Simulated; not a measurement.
# LaRh3C (Pm-3m): equation of state

An exercise on one series of results from a longer session: the logs are not shown, and one member is left open.

Method: DFT r²SCAN, scalar-relativistic, plane waves, PAW.

### The starting structure

Symmetry: Pm-3m, No. 221, cubic system. The conventional cell has a = 4.234 Å, b = 4.234 Å, c = 4.234 Å, α = 90.00°, β = 90.00°, γ = 90.00°. La (site symmetry m-3m) is surrounded by 12 Rh at 2.99 Å. Rh (site symmetry 4/mmm) has 2 C at 2.12 Å as nearest neighbours. C (site symmetry m-3m) is surrounded by 6 Rh at 2.12 Å.

Coordinates:

```cif
data_structure
_symmetry_space_group_name_H-M 'Pm-3m'
_symmetry_Int_Tables_number 221
_cell_length_a 4.2340
_cell_length_b 4.2340
_cell_length_c 4.2340
_cell_angle_alpha 90.000
_cell_angle_beta 90.000
_cell_angle_gamma 90.000
_cell_volume 75.90
loop_
_atom_site_label
_atom_site_type_symbol
_atom_site_symmetry_multiplicity
_atom_site_Wyckoff_symbol
_atom_site_fract_x
_atom_site_fract_y
_atom_site_fract_z
_atom_site_occupancy
La1 La 1 b 0.50000 0.50000 0.50000 1
Rh1 Rh 3 d 0.50000 0.00000 0.00000 1
C1 C 1 a 0.00000 0.00000 0.00000 1
```

An earlier run at r²SCAN left this cell at 15.180 Å³/atom and 0.00 GPa (10×10×10 mesh).

Volume factors to run: 0.980, 1.020, 0.960, 1.040.

Set-up of the first run:

input.yaml

```yaml
crystal:
  lattice:
    - [4.2055404618, 0.0, 0.0]
    - [0.0, 4.2055404618, 0.0]
    - [0.0, 0.0, 4.2055404618]
  atoms:
    - { symbol: La, position: [0.5, 0.5, 0.5] }
    - { symbol: Rh, position: [0.5, 0.0, 0.0] }
    - { symbol: Rh, position: [0.0, 0.5, 0.0] }
    - { symbol: Rh, position: [0.0, 0.0, 0.5] }
    - { symbol: C, position: [0.0, 0.0, 0.0] }
basis:
  ecutwfc: 500
  ecutrho_ratio: 4
kpoints:
  mp_grid: { grid: [10, 10, 10] }
hamiltonian:
  xc: r2scan
scf:
  occupations: { method: gaussian, width: 0.05 }
output:
  forces: true
  stress: true
  eigenvalues: true
```

Launch:

```
$ dft run input.yaml --threads 2 --pin off --max-ram 5120MiB --backend cpu --events-out ev --progress --plain --runs-dir out
```

Among the steps run: At 0.980 of the relaxed volume; At 1.020 of the relaxed volume; At 0.960 of the relaxed volume; Volume × 1.040.

One table of the session follows, with a row left open; its other results are not shown here.

It belongs to the step «Energy and pressure against volume». 

| volume (Å³/atom) | energy (meV/atom) | pressure (GPa) |
| --- | --- | --- |
| 14.573 | 15.67 | 8.56 |
| 14.876 | ? | ? |
| 15.180 | 0.00 | 0.00 |
| 15.484 | 3.46 | -3.61 |
| 15.787 | 13.41 | -6.84 |

**Question.** Estimate the row for volume (Å³/atom) = 14.876.

Worked estimate for «energy (meV/atom)». A straight line through the neighbours (14.573, 15.67) and (15.180, 0.00) gives 15.67 + (0.00 − 15.67) × (14.876 − 14.573) / (15.180 − 14.573) = 7.85; a parabola fitted to 3 rows on both sides gives 4.09.

**Answer.** energy (meV/atom): 3.78; pressure (GPa): 4.04. In «energy (meV/atom)» the line misses by +4.07 and the parabola by +0.31.

Cost: 5 of the runs behind this (r2SCAN single point; inputs of 5 atoms) needed 22 s to 1.7 min of wall time each (median 23 s), on 2 threads of Arm Neoverse N1. The hosts were shared with other jobs. The program was a development build.
